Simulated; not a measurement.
**MoCl4O (SMILES O=[Mo](Cl)(Cl)(Cl)Cl) at HF/def2-SVP (core potential)**

What is the energy change on altering one bond length of MoCl4O at HF/def2-SVP (core potential)? 

The calculation is run with an electronic-structure code.

14 further runs of the same task are left out: 12 that didn't finish, 2 set aside as unsound or not needed. Runs told in other sessions of the task aren't counted.

## Step 1: The system as given

MoCl4O has 6 atoms, charge 0, and is taken as a singlet. As SMILES, `O=[Mo](Cl)(Cl)(Cl)Cl`. The coordinates come from a PBE0-D4/def2-TZVP relaxation.

Bond lengths: O1–Mo2 1.667 Å, Mo2–Cl3 2.233 Å, Mo2–Cl4 2.233 Å, Mo2–Cl5 2.374 Å, Mo2–Cl6 2.233 Å. Angles: O1–Mo2–Cl3 92.8°, O1–Mo2–Cl4 92.8°, O1–Mo2–Cl5 179.9°, O1–Mo2–Cl6 92.7°, Cl3–Mo2–Cl4 119.7°, Cl3–Mo2–Cl5 87.3°, Cl3–Mo2–Cl6 119.8°, Cl4–Mo2–Cl5 87.3°, Cl4–Mo2–Cl6 119.8°, Cl5–Mo2–Cl6 87.2°.

## Step 2: A single-point energy at HF/def2-SVP (core potential)

Input file run.yaml:

```yaml
crystal:
  periodic: [false, false, false]
  atoms:
    - {symbol: O, position_ang: [-0.647300, -1.552840, 0.739910]}
    - {symbol: Mo, position_ang: [-0.060260, -0.144860, 0.068810]}
    - {symbol: Cl, position_ang: [2.064980, -0.754570, 0.382320]}
    - {symbol: Cl, position_ang: [-1.047850, -0.541190, -1.894310]}
    - {symbol: Cl, position_ang: [0.775250, 1.861870, -0.884910]}
    - {symbol: Cl, position_ang: [-1.084830, 1.131590, 1.588170]}
basis:
  gaussian:
    orbitals: def2-SVP
hamiltonian:
  xc: hf
accuracy: high
output: {orbitals: {seedname: orbitals}}
```

Run with:

```console
$ dft run run.yaml --threads 1 --pin off --max-ram 3480MiB --events-out events.jsonl --progress --plain --runs-dir runs
```

The program printed:

```text
Warning: RAYON_NUM_THREADS=1 ignored (pool sized by the plan → 1); use --threads N
Functional definition: HF
  name "HF"
  exchange = exact_x
  correlation = 0
2434 factors; integrals over basis functions are off by at most 5.9e-9 eV
mean field evaluation 1: about -53859.2167 eV, gradient 7.5e1 eV
mean field evaluation 2: about -53859.7953 eV, gradient 7.6e1 eV
mean field evaluation 4: about -53872.5908 eV, gradient 1.0e1 eV
mean field evaluation 8: about -53872.9245 eV, gradient 1.2e0 eV
mean field evaluation 16: about -53872.9366 eV, gradient 2.3e-8 eV
mean field -53872.93662177 eV, -1979.7939044620 hartree, gradient 4.4e-8 eV, S^2 0.000000; 0 other end points of the search recorded, 0 dependent functions left out
reference -53872.93662177 eV, -1979.7939044620 hartree; 45, 45 occupied and 72, 72 virtual orbitals, 2434 factors
Total energy: -53872.93662177 eV, -1979.7939044620 hartree
```

It took 8.7 s on 1 thread of Arm Neoverse V2, shared host; peak memory 0.47 GiB.

## Step 3: The distorted shape

Input file molecule.yaml:

```yaml
crystal:
  periodic: [false, false, false]
  atoms:
    - {symbol: O, position_ang: [-1.315699, -3.158203, 1.502876]}
    - {symbol: Mo, position_ang: [-0.728659, -1.750223, 0.831776]}
    - {symbol: Cl, position_ang: [1.396581, -2.359933, 1.145286]}
    - {symbol: Cl, position_ang: [-1.716249, -2.146553, -1.131344]}
    - {symbol: Cl, position_ang: [0.775250, 1.861870, -0.884910]}
    - {symbol: Cl, position_ang: [-1.753229, -0.473773, 2.351136]}
basis:
  gaussian:
    orbitals: def2-SVP
output:
  orbitals: {seedname: orbitals}
hamiltonian:
  xc: hf
accuracy: high
```

Run with:

```console
$ dft run molecule.yaml --threads 1 --pin off --max-ram 3480MiB --events-out events.jsonl --progress --plain --runs-dir runs
```

The program printed:

```text
Warning: RAYON_NUM_THREADS=1 ignored (pool sized by the plan → 1); use --threads N
[... 4 set-up lines as earlier in the session ...]
2333 factors; integrals over basis functions are off by at most 3.1e-9 eV
mean field evaluation 1: about -53852.5155 eV, gradient 7.9e1 eV
mean field evaluation 2: about -53852.9407 eV, gradient 8.0e1 eV
mean field evaluation 4: about -53864.3938 eV, gradient 4.1e1 eV
mean field evaluation 8: about -53868.8880 eV, gradient 1.8e0 eV
mean field evaluation 16: about -53868.9903 eV, gradient 6.6e-2 eV
mean field evaluation 32: about -53868.9913 eV, gradient 3.6e-1 eV
mean field evaluation 64: about -53864.9346 eV, gradient 3.2e1 eV
mean field evaluation 96: about -53868.9942 eV, gradient 2.2e-3 eV
mean field evaluation 128: about -53868.9936 eV, gradient 4.8e-2 eV
mean field evaluation 160: about -53863.0653 eV, gradient 1.2e1 eV
mean field evaluation 192: about -53868.9937 eV, gradient 4.3e-3 eV
mean field evaluation 224: about -53868.1357 eV, gradient 1.6e1 eV
mean field evaluation 256: about -53868.9842 eV, gradient 2.4e-1 eV
mean field evaluation 288: about -53868.9923 eV, gradient 1.2e-1 eV
mean field evaluation 320: about -53852.8949 eV, gradient 4.8e1 eV
mean field evaluation 352: about -53861.6030 eV, gradient 8.3e0 eV
mean field evaluation 384: about -53860.2524 eV, gradient 1.6e1 eV
mean field evaluation 416: about -53860.5193 eV, gradient 1.2e1 eV
mean field evaluation 448: about -53868.9827 eV, gradient 6.3e-1 eV
mean field evaluation 480: about -53868.9904 eV, gradient 9.8e-5 eV
mean field -53868.99471928 eV, -1979.6490422174 hartree, gradient 4.5e-8 eV, S^2 0.000000; 1 other end points of the search recorded, 0 dependent functions left out
reference -53868.99471928 eV, -1979.6490422174 hartree; 45, 45 occupied and 72, 72 virtual orbitals, 2333 factors
Total energy: -53868.99471928 eV, -1979.6490422174 hartree
```

Run time: 50 s. Hardware: 1 thread of Arm Neoverse V2, shared host; peak memory 0.52 GiB.

## Step 4: Outcome

At HF/def2-SVP (core potential):

| quantity | value |
| --- | --- |
| first shape: total energy | -1979.79390 Eh |
| first shape: HOMO energy | -11.96 eV |
| first shape: LUMO energy | -1.96 eV |
| first shape: HOMO–LUMO gap | 10.01 eV |
| distorted shape: total energy | -1979.64904 Eh |
| distorted shape: HOMO energy | -7.63 eV |
| distorted shape: LUMO energy | -3.99 eV |
| distorted shape: HOMO–LUMO gap | 3.64 eV |
| energy change with the Mo2–Cl5 bond stretched from 2.374 to 4.273 Å | 3.942 eV |

One bond (distorted shape) is far stretched, which a spin-restricted single reference describes badly; a broken-symmetry solution may lie lower. With the Mo2–Cl5 bond stretched from 2.374 to 4.273 Å the energy rises by 3.94 eV (380 kJ/mol). The first shape isn't relaxed at this level, so the change isn't measured from a minimum. A restricted reference can't describe the breaking bond well at this length.
